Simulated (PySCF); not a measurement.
# CH₂ClF₃Si: core binding energies at several levels of theory

How much do the core binding energies of CH₂ClF₃Si (`F[SiH2]C(F)(F)Cl`) depend on the level of theory, and what does each level cost?

Programs: PySCF 2.14.0, with density-fitted response routines of our own. Each step states its level of theory. These are calculated values for one molecule in the gas phase, unless marked as measured. Atoms are numbered from 0 throughout.

**1. The molecule as given**

8 atoms, charge 0, multiplicity 1; geometry from: GFN2-xTB. The atoms were then displaced at random by about 0.01 Å, so the start is not that level's minimum.

Bonds of the start (Å): F0–Si1 1.58, Si1–C2 1.96, C2–F3 1.33, C2–F4 1.35, C2–Cl5 1.79, Si1–H6 1.45, Si1–H7 1.45.

**2. Geometry optimisation at PBE0-D3(BJ)/def2-SVP**

Job settings and geometry (Å):

```
{"job": {"xc": "PBE0", "basis": "def2-SVP", "d3": "d3bj", "grid": 1, "shake": 0.01, "kind": "geom"}, "charge": 0, "multiplicity": 1}
F      1.205760     1.242070    -1.089000
Si     1.009780     0.144130     0.031630
C     -0.902300    -0.284400     0.004420
F     -1.243360    -0.846430    -1.150340
F     -1.203150    -1.189500     0.960920
Cl    -1.883380     1.183460     0.283680
H      1.311550     0.750770     1.317810
H      1.760240    -1.019240    -0.411590
```

On the command line:

```sh
$ OMP_NUM_THREADS=1 python probes_run.py task.json out
```

One launch serves the whole session: the jobs run in the order shown.

What it wrote:

```text
step   0  E = -1087.47424485  max force = 0.025771
step   1  E = -1087.47688618  max force = 0.006945
step   2  E = -1087.47753237  max force = 0.002793
step   3  E = -1087.47762521  max force = 0.001045
step   4  E = -1087.47763716  max force = 0.000580
step   5  E = -1087.47764334  max force = 0.000692
step   6  E = -1087.47764688  max force = 0.000465
step   7  E = -1087.47765303  max force = 0.000420
optimisation converged
```

Wall time 31 s (1 thread of Arm Neoverse V1, shared host); peak memory 0.42 GiB.

Along the way:

| step | energy from step 0 (eV) | largest force component (eV/Å) |
| --- | --- | --- |
| 0 | 0.0000 | 1.3252 |
| 1 | -0.0719 | 0.3571 |
| 2 | -0.0895 | 0.1436 |
| 3 | -0.0920 | 0.0537 |
| 4 | -0.0923 | 0.0298 |
| 5 | -0.0925 | 0.0356 |
| 6 | -0.0926 | 0.0239 |
| 7 | -0.0927 | 0.0216 |

Close pairs (by a distance rule), those that changed most:

| bond | before (Å) | after (Å) | change (Å) |
| --- | --- | --- | --- |
| Si1–C2 | 1.960 | 1.922 | -0.037 |
| F0–Si1 | 1.581 | 1.618 | +0.037 |
| Si1–H7 | 1.454 | 1.484 | +0.031 |
| Si1–H6 | 1.454 | 1.482 | +0.028 |
| C2–F3 | 1.329 | 1.338 | +0.010 |
| C2–F4 | 1.351 | 1.345 | -0.005 |
| C2–Cl5 | 1.787 | 1.785 | -0.003 |

The next job starts from the end point, and lists it.

| at the end point | value |
| --- | --- |
| point group (found at 0.08 Å tolerance) | C1 |
| rotational constants (GHz, main isotopes) | 2.967, 1.741, 1.467 |
| dipole moment (D) | 1.71 |

**3. X-ray photoelectron lines: SCAN, X2C**

Job settings and geometry (Å):

```
{"job": {"kind": "xps"}, "charge": 0, "multiplicity": 1}
F      1.083108     1.498213    -1.026652
Si     0.933799     0.323652     0.076066
C     -0.827643    -0.429828    -0.083602
F     -1.049164    -0.981944    -1.282558
F     -0.977993    -1.396708     0.839702
Cl    -2.063391     0.825478     0.204052
H      1.059707     0.890581     1.439170
H      1.920122    -0.745182    -0.220968
```

Method: delta-SCF UKS SCAN, pcX-2 on the ionised atom, pcseg-1 elsewhere, spin-free X2C.

What it wrote:

```text
ground state, core basis on atom 0 (F), 133 functions
  cycle   1  E = -1090.45767405  |g| = 8.81e-01
  cycle   2  E = -1090.04661562  |g| = 1.82e+00
  cycle   3  E = -1090.58271094  |g| = 1.07e-01
  cycle   4  E = -1090.58390943  |g| = 8.54e-02
  cycle   5  E = -1090.58489637  |g| = 1.54e-02
  cycle   6  E = -1090.58494224  |g| = 6.33e-03
  cycle   7  E = -1090.58494883  |g| = 2.06e-03
  cycle   8  E = -1090.58494903  |g| = 9.04e-04
  cycle   9  E = -1090.58494917  |g| = 8.54e-05
  E(ground) = -1090.61259899 Eh
hole in F 1s of atom 0
  cycle   1  E = -1064.21630971  |g| = 2.58e+00
  cycle   2  E = -1064.19558880  |g| = 2.10e+00
  cycle   3  E = -1065.07377295  |g| = 3.30e-01
  cycle   4  E = -1065.07225297  |g| = 3.16e-01
  cycle   5  E = -1065.10632477  |g| = 4.47e-02
  cycle   6  E = -1065.10690738  |g| = 1.74e-02
  cycle   7  E = -1065.10704468  |g| = 5.29e-03
  cycle   8  E = -1065.10705407  |g| = 2.31e-03
  cycle   9  E = -1065.10705751  |g| = 5.04e-04
  cycle  10  E = -1065.10705724  |g| = 2.07e-04
  E(ion) = -1065.14100996 Eh   <S^2> = 0.7566   hole on atom = 1.000   binding energy = 693.117 eV
ground state, core basis on atom 1 (Si), 144 functions
  cycle   1  E = -1090.64014819  |g| = 3.06e-01
  cycle   2  E = -1090.63677382  |g| = 1.83e-01
  cycle   3  E = -1090.63727668  |g| = 1.70e-01
  cycle   4  E = -1090.64184655  |g| = 1.28e-02
  cycle   5  E = -1090.64186982  |g| = 3.95e-03
  cycle   6  E = -1090.64187438  |g| = 7.26e-04
  cycle   7  E = -1090.64187200  |g| = 2.62e-04
  E(ground) = -1090.62475663 Eh
hole in Si 1s of atom 1
  cycle   1  E = -1021.64344299  |g| = 4.35e+00
  cycle   2  E = -1020.15086664  |g| = 2.56e+00
  cycle   3  E = -1019.45194771  |g| = 1.72e+00
  cycle   4  E = -1022.50157136  |g| = 6.11e-01
  cycle   5  E = -1022.59405050  |g| = 4.71e-01
  cycle   6  E = -1022.67996148  |g| = 1.29e-01
  cycle   7  E = -1022.68555166  |g| = 4.84e-02
  cycle   8  E = -1022.68637616  |g| = 1.92e-02
  cycle   9  E = -1022.68653219  |g| = 3.81e-03
  cycle  10  E = -1022.68653624  |g| = 2.19e-03
  cycle  11  E = -1022.68653823  |g| = 6.43e-04
  cycle  12  E = -1022.68653763  |g| = 2.02e-04
  E(ion) = -1022.67868559 Eh   <S^2> = 0.7524   hole on atom = 1.000   binding energy = 1848.907 eV
hole in Si 2p of atom 1
  cycle   1  E = -1086.30456462  |g| = 1.23e+00
  cycle   2  E = -1085.66817200  |g| = 1.43e+00
  cycle   3  E = -1086.48036661  |g| = 4.54e-01
  cycle   4  E = -1086.60285826  |g| = 1.54e-01
  cycle   5  E = -1086.60796153  |g| = 1.14e-01
  cycle   6  E = -1086.61357371  |g| = 1.92e-02
  cycle   7  E = -1086.61365793  |g| = 1.28e-02
  cycle   8  E = -1086.61372369  |g| = 2.29e-03
  cycle   9  E = -1086.61372658  |g| = 1.03e-03
  cycle  10  E = -1086.61372627  |g| = 4.08e-04
  E(ion) = -1086.60911702 Eh   <S^2> = 0.7515   hole on atom = 1.003   binding energy = 109.271 eV
  2p3/2 = 109.012 eV   2p1/2 = 109.638 eV
ground state, core basis on atom 2 (C), 133 functions
  cycle   1  E = -1090.55149150  |g| = 7.15e-02
  cycle   2  E = -1090.55106848  |g| = 6.67e-02
  cycle   3  E = -1090.55171229  |g| = 3.46e-02
  cycle   4  E = -1090.55192115  |g| = 4.27e-03
  cycle   5  E = -1090.55192590  |g| = 7.86e-04
  cycle   6  E = -1090.55192723  |g| = 4.08e-04
  E(ground) = -1090.57571120 Eh
hole in C 1s of atom 2
  cycle   1  E = -1079.07780707  |g| = 1.51e+00
  cycle   2  E = -1074.79195291  |g| = 3.21e+00
  cycle   3  E = -1079.40412549  |g| = 7.39e-01
  cycle   4  E = -1079.52647812  |g| = 5.69e-01
  cycle   5  E = -1079.63648517  |g| = 1.11e-01
  cycle   6  E = -1079.64043459  |g| = 3.29e-02
  cycle   7  E = -1079.64075895  |g| = 2.02e-02
  cycle   8  E = -1079.64089520  |g| = 6.93e-03
  cycle   9  E = -1079.64092248  |g| = 2.27e-03
  cycle  10  E = -1079.64092979  |g| = 1.30e-03
  cycle  11  E = -1079.64093080  |g| = 7.02e-04
  cycle  12  E = -1079.64093154  |g| = 4.23e-04
  E(ion) = -1079.66364740 Eh   <S^2> = 0.7807   hole on atom = 1.000   binding energy = 296.932 eV
ground state, core basis on atom 3 (F), 133 functions
  cycle   1  E = -1090.58407356  |g| = 1.19e-01
  cycle   2  E = -1090.58352159  |g| = 7.51e-02
  cycle   3  E = -1090.58363361  |g| = 7.04e-02
  cycle   4  E = -1090.58431325  |g| = 3.93e-03
  cycle   5  E = -1090.58431577  |g| = 1.05e-03
  cycle   6  E = -1090.58431460  |g| = 1.28e-04
  E(ground) = -1090.61085211 Eh
hole in F 1s of atom 3
  cycle   1  E = -1064.17643938  |g| = 2.58e+00
  cycle   2  E = -1063.72270694  |g| = 2.34e+00
  cycle   3  E = -1064.84856579  |g| = 6.82e-01
  cycle   4  E = -1064.95008121  |g| = 5.23e-01
  cycle   5  E = -1065.07119001  |g| = 5.42e-02
  cycle   6  E = -1065.07169784  |g| = 3.90e-02
  cycle   7  E = -1065.07227825  |g| = 1.04e-02
  cycle   8  E = -1065.07232301  |g| = 2.00e-03
  cycle   9  E = -1065.07232378  |g| = 6.28e-04
  cycle  10  E = -1065.07232357  |g| = 3.67e-04
  E(ion) = -1065.10401273 Eh   <S^2> = 0.7573   hole on atom = 1.000   binding energy = 694.076 eV
ground state, core basis on atom 5 (Cl), 144 functions
  cycle   1  E = -1090.72425618  |g| = 4.92e-01
  cycle   2  E = -1090.72190005  |g| = 1.57e-01
  cycle   3  E = -1090.71713951  |g| = 2.29e-01
  cycle   4  E = -1090.72562158  |g| = 1.27e-02
  cycle   5  E = -1090.72563963  |g| = 6.42e-03
  cycle   6  E = -1090.72564613  |g| = 1.10e-03
  cycle   7  E = -1090.72564880  |g| = 1.68e-04
  E(ground) = -1090.73562905 Eh
hole in Cl 1s of atom 5
  cycle   1  E = -985.49896677  |g| = 5.47e+00
  cycle   2  E = -985.82871469  |g| = 2.23e+00
  cycle   3  E = -986.24981542  |g| = 1.06e+00
  cycle   4  E = -986.66927797  |g| = 4.52e-01
  cycle   5  E = -986.72879275  |g| = 1.70e-01
  cycle   6  E = -986.73814375  |g| = 4.48e-02
  cycle   7  E = -986.73883341  |g| = 2.29e-02
  cycle   8  E = -986.73908018  |g| = 3.18e-03
  cycle   9  E = -986.73908641  |g| = 2.22e-03
  cycle  10  E = -986.73908648  |g| = 1.21e-03
  cycle  11  E = -986.73908694  |g| = 4.94e-04
  E(ion) = -986.75723420 Eh   <S^2> = 0.7531   hole on atom = 1.000   binding energy = 2829.396 eV
hole in Cl 2p of atom 5
  cycle   1  E = -1082.63338454  |g| = 1.71e+00
  cycle   2  E = -1082.49383087  |g| = 1.37e+00
  cycle   3  E = -1082.98852251  |g| = 5.08e-01
  cycle   4  E = -1083.08140500  |g| = 2.01e-01
  cycle   5  E = -1083.09242027  |g| = 6.10e-02
  cycle   6  E = -1083.09412892  |g| = 1.83e-02
  cycle   7  E = -1083.09426832  |g| = 7.44e-03
  cycle   8  E = -1083.09429188  |g| = 2.31e-03
  cycle   9  E = -1083.09429416  |g| = 1.02e-03
  cycle  10  E = -1083.09429261  |g| = 3.79e-04
  E(ion) = -1083.11310613 Eh   <S^2> = 0.7531   hole on atom = 1.001   binding energy = 207.419 eV
  2p3/2 = 206.818 eV   2p1/2 = 208.472 eV
```

Run time: 30 s. Hardware: 1 thread of Arm Neoverse V1, shared host; peak memory 0.45 GiB.

Binding energies by hole, beside the orbital energy of the ground state; the difference holds orbital relaxation and, for a density functional, its self-interaction error:

| hole | stands for | environment | ΔSCF (eV; 2p as the shell's mean) | −ε (eV) | ⟨S²⟩ |
| --- | --- | --- | --- | --- | --- |
| F1s on F0 | F0 | fluorine bonded to Si | 693.12 | 667.1 | 0.757 |
| Si1s on Si1 | Si1 | silicon bonded to C, F, 2 H | 1848.91 | 1795.3 | 0.752 |
| Si2p on Si1 | Si1 | silicon bonded to C, F, 2 H | 109.22 | 98.1 | 0.752 |
| C1s on C2 | C2 | fully substituted sp3 carbon bonded to Cl and 2 F and Si | 296.93 | 279.9 | 0.781 |
| F1s on F3 | F3, F4 | fluorine of a CF2 group | 694.08 | 668.2 | 0.757 |
| Cl1s on Cl5 | Cl5 | chlorine bonded to C | 2829.40 | 2764.3 | 0.753 |
| Cl2p on Cl5 | Cl5 | chlorine bonded to C | 207.37 | 194.1 | 0.753 |

Each hole run stands for the others of its class of like atoms.

With the spin-orbit splitting: Si1 2p3/2 109.01, 2p1/2 109.64 eV; Cl5 2p3/2 206.82, 2p1/2 208.47 eV. The table gives each 2p level as the mean over the whole 2p shell (two parts 2p3/2, one part 2p1/2), which differs a little from the single hole in the log.

**4. Core holes by ΔSCF: B3LYP, X2C**

Settings changed since step 3:

```diff
@@ -1,2 +1,2 @@
-{"job": {"kind": "xps"}, "charge": 0, "multiplicity": 1}
+{"job": {"kind": "xps", "xc": "B3LYP"}, "charge": 0, "multiplicity": 1}
 F      1.083108     1.498213    -1.026652
```

With the program's defaults for keys left out, this is: delta-SCF UKS B3LYP, pcX-2 on the ionised atom, pcseg-1 elsewhere, spin-free X2C.

What it wrote:

```text
ground state, core basis on atom 0 (F), 133 functions
  cycle   1  E = -1090.50963450  |g| = 9.14e-01
  cycle   2  E = -1090.17942637  |g| = 1.69e+00
  cycle   3  E = -1090.65863431  |g| = 7.33e-02
  cycle   4  E = -1090.65902830  |g| = 6.36e-02
  cycle   5  E = -1090.65961004  |g| = 9.26e-03
  cycle   6  E = -1090.65962914  |g| = 2.33e-03
  cycle   7  E = -1090.65962862  |g| = 5.10e-04
  cycle   8  E = -1090.65963006  |g| = 2.99e-04
  E(ground) = -1090.65901045 Eh
hole in F 1s of atom 0
  cycle   1  E = -1064.30257166  |g| = 2.60e+00
  cycle   2  E = -1064.38105541  |g| = 2.07e+00
  cycle   3  E = -1065.18514719  |g| = 2.45e-01
  cycle   4  E = -1065.19195002  |g| = 1.50e-01
  cycle   5  E = -1065.19955349  |g| = 1.85e-02
  cycle   6  E = -1065.19965053  |g| = 6.98e-03
  cycle   7  E = -1065.19967066  |g| = 1.89e-03
  cycle   8  E = -1065.19967182  |g| = 5.67e-04
  cycle   9  E = -1065.19967269  |g| = 1.47e-04
  E(ion) = -1065.19936775 Eh   <S^2> = 0.7544   hole on atom = 1.000   binding energy = 692.792 eV
ground state, core basis on atom 1 (Si), 144 functions
  cycle   1  E = -1090.68144144  |g| = 1.79e-01
  cycle   2  E = -1090.68054698  |g| = 1.12e-01
  cycle   3  E = -1090.68149360  |g| = 7.53e-02
  cycle   4  E = -1090.68238266  |g| = 8.85e-03
  cycle   5  E = -1090.68239351  |g| = 1.60e-03
  cycle   6  E = -1090.68239444  |g| = 3.00e-04
  E(ground) = -1090.68171373 Eh
hole in Si 1s of atom 1
  cycle   1  E = -1021.72366932  |g| = 4.39e+00
  cycle   2  E = -1021.86757918  |g| = 2.11e+00
  cycle   3  E = -1022.47914695  |g| = 7.94e-01
  cycle   4  E = -1022.73349605  |g| = 3.78e-01
  cycle   5  E = -1022.77729356  |g| = 1.32e-01
  cycle   6  E = -1022.78462574  |g| = 1.71e-02
  cycle   7  E = -1022.78471680  |g| = 9.39e-03
  cycle   8  E = -1022.78474617  |g| = 2.67e-03
  cycle   9  E = -1022.78474867  |g| = 3.01e-04
  E(ion) = -1022.78407178 Eh   <S^2> = 0.7518   hole on atom = 1.000   binding energy = 1847.589 eV
hole in Si 2p of atom 1
  cycle   1  E = -1086.35442476  |g| = 1.22e+00
  cycle   2  E = -1086.31568943  |g| = 1.04e+00
  cycle   3  E = -1086.62416675  |g| = 3.22e-01
  cycle   4  E = -1086.66287014  |g| = 1.08e-01
  cycle   5  E = -1086.66640454  |g| = 3.51e-02
  cycle   6  E = -1086.66701339  |g| = 5.75e-03
  cycle   7  E = -1086.66702641  |g| = 2.15e-03
  cycle   8  E = -1086.66702823  |g| = 7.08e-04
  cycle   9  E = -1086.66702681  |g| = 1.33e-04
  E(ion) = -1086.66635182 Eh   <S^2> = 0.7517   hole on atom = 1.002   binding energy = 109.264 eV
  2p3/2 = 109.006 eV   2p1/2 = 109.628 eV
ground state, core basis on atom 2 (C), 133 functions
  cycle   1  E = -1090.61790822  |g| = 6.12e-02
  cycle   2  E = -1090.61736640  |g| = 7.16e-02
  cycle   3  E = -1090.61832309  |g| = 1.55e-02
  cycle   4  E = -1090.61836353  |g| = 2.46e-03
  cycle   5  E = -1090.61836569  |g| = 8.08e-04
  cycle   6  E = -1090.61836613  |g| = 1.48e-04
  E(ground) = -1090.61767409 Eh
hole in C 1s of atom 2
  cycle   1  E = -1079.15023659  |g| = 1.51e+00
  cycle   2  E = -1077.00178688  |g| = 2.68e+00
  cycle   3  E = -1079.62211504  |g| = 4.22e-01
  cycle   4  E = -1079.67212846  |g| = 2.84e-01
  cycle   5  E = -1079.70611702  |g| = 9.00e-02
  cycle   6  E = -1079.70873495  |g| = 1.57e-02
  cycle   7  E = -1079.70885182  |g| = 5.18e-03
  cycle   8  E = -1079.70886536  |g| = 3.74e-03
  cycle   9  E = -1079.70887290  |g| = 9.62e-04
  cycle  10  E = -1079.70887392  |g| = 5.30e-04
  cycle  11  E = -1079.70887342  |g| = 3.17e-04
  E(ion) = -1079.70827895 Eh   <S^2> = 0.7650   hole on atom = 1.000   binding energy = 296.860 eV
ground state, core basis on atom 3 (F), 133 functions
  cycle   1  E = -1090.65766528  |g| = 8.79e-02
  cycle   2  E = -1090.65722535  |g| = 7.04e-02
  cycle   3  E = -1090.65775646  |g| = 3.76e-02
  cycle   4  E = -1090.65795878  |g| = 2.41e-03
  cycle   5  E = -1090.65795984  |g| = 9.20e-04
  cycle   6  E = -1090.65796089  |g| = 1.35e-04
  E(ground) = -1090.65703287 Eh
hole in F 1s of atom 3
  cycle   1  E = -1064.26240539  |g| = 2.60e+00
  cycle   2  E = -1064.03761219  |g| = 2.25e+00
  cycle   3  E = -1065.05138483  |g| = 5.16e-01
  cycle   4  E = -1065.09126083  |g| = 4.12e-01
  cycle   5  E = -1065.16436795  |g| = 3.35e-02
  cycle   6  E = -1065.16463240  |g| = 2.04e-02
  cycle   7  E = -1065.16480306  |g| = 5.11e-03
  cycle   8  E = -1065.16481479  |g| = 7.11e-04
  cycle   9  E = -1065.16481347  |g| = 1.78e-04
  E(ion) = -1065.16395150 Eh   <S^2> = 0.7551   hole on atom = 1.000   binding energy = 693.702 eV
ground state, core basis on atom 5 (Cl), 144 functions
  cycle   1  E = -1090.79318521  |g| = 2.68e-01
  cycle   2  E = -1090.79253937  |g| = 9.82e-02
  cycle   3  E = -1090.79219136  |g| = 1.04e-01
  cycle   4  E = -1090.79393767  |g| = 8.21e-03
  cycle   5  E = -1090.79394297  |g| = 2.54e-03
  cycle   6  E = -1090.79394515  |g| = 5.31e-04
  cycle   7  E = -1090.79394633  |g| = 5.74e-05
  E(ground) = -1090.79292188 Eh
hole in Cl 1s of atom 5
  cycle   1  E = -985.65922637  |g| = 5.52e+00
  cycle   2  E = -986.15988333  |g| = 2.16e+00
  cycle   3  E = -986.63790887  |g| = 8.31e-01
  cycle   4  E = -986.85962131  |g| = 3.53e-01
  cycle   5  E = -986.89867377  |g| = 1.14e-01
  cycle   6  E = -986.90277606  |g| = 2.53e-02
  cycle   7  E = -986.90305375  |g| = 8.17e-03
  cycle   8  E = -986.90308141  |g| = 1.35e-03
  cycle   9  E = -986.90308254  |g| = 6.59e-04
  cycle  10  E = -986.90308201  |g| = 1.46e-04
  E(ion) = -986.90196200 Eh   <S^2> = 0.7513   hole on atom = 1.000   binding energy = 2827.017 eV
hole in Cl 2p of atom 5
  cycle   1  E = -1082.72398818  |g| = 1.66e+00
  cycle   2  E = -1082.75072373  |g| = 1.25e+00
  cycle   3  E = -1083.14185391  |g| = 3.29e-01
  cycle   4  E = -1083.17592832  |g| = 1.45e-01
  cycle   5  E = -1083.18203261  |g| = 3.61e-02
  cycle   6  E = -1083.18259282  |g| = 9.42e-03
  cycle   7  E = -1083.18263330  |g| = 1.50e-03
  cycle   8  E = -1083.18263466  |g| = 9.17e-04
  cycle   9  E = -1083.18263462  |g| = 3.13e-04
  E(ion) = -1083.18158185 Eh   <S^2> = 0.7534   hole on atom = 1.001   binding energy = 207.115 eV
  2p3/2 = 206.406 eV   2p1/2 = 208.063 eV
```

Run time: 43 s. Hardware: 1 thread of Arm Neoverse V1, shared host; peak memory 0.55 GiB.

The holes in one table. −ε is the ground-state orbital energy:

| hole | stands for | environment | ΔSCF (eV; 2p as the shell's mean) | −ε (eV) | ⟨S²⟩ |
| --- | --- | --- | --- | --- | --- |
| F1s on F0 | F0 | fluorine bonded to Si | 692.79 | 672.5 | 0.754 |
| Si1s on Si1 | Si1 | silicon bonded to C, F, 2 H | 1847.59 | 1804.8 | 0.752 |
| Si2p on Si1 | Si1 | silicon bonded to C, F, 2 H | 109.21 | 100.6 | 0.752 |
| C1s on C2 | C2 | fully substituted sp3 carbon bonded to Cl and 2 F and Si | 296.86 | 283.2 | 0.765 |
| F1s on F3 | F3, F4 | fluorine of a CF2 group | 693.70 | 673.6 | 0.755 |
| Cl1s on Cl5 | Cl5 | chlorine bonded to C | 2827.02 | 2772.7 | 0.751 |
| Cl2p on Cl5 | Cl5 | chlorine bonded to C | 206.96 | 196.9 | 0.753 |

Each hole run stands for the others of its class of like atoms.

With the spin-orbit splitting: Si1 2p3/2 109.01, 2p1/2 109.63 eV; Cl5 2p3/2 206.41, 2p1/2 208.06 eV. The table gives each 2p level as the mean over the whole 2p shell (two parts 2p3/2, one part 2p1/2), which differs a little from the single hole in the log.

(Continued in part 2 of 4.)
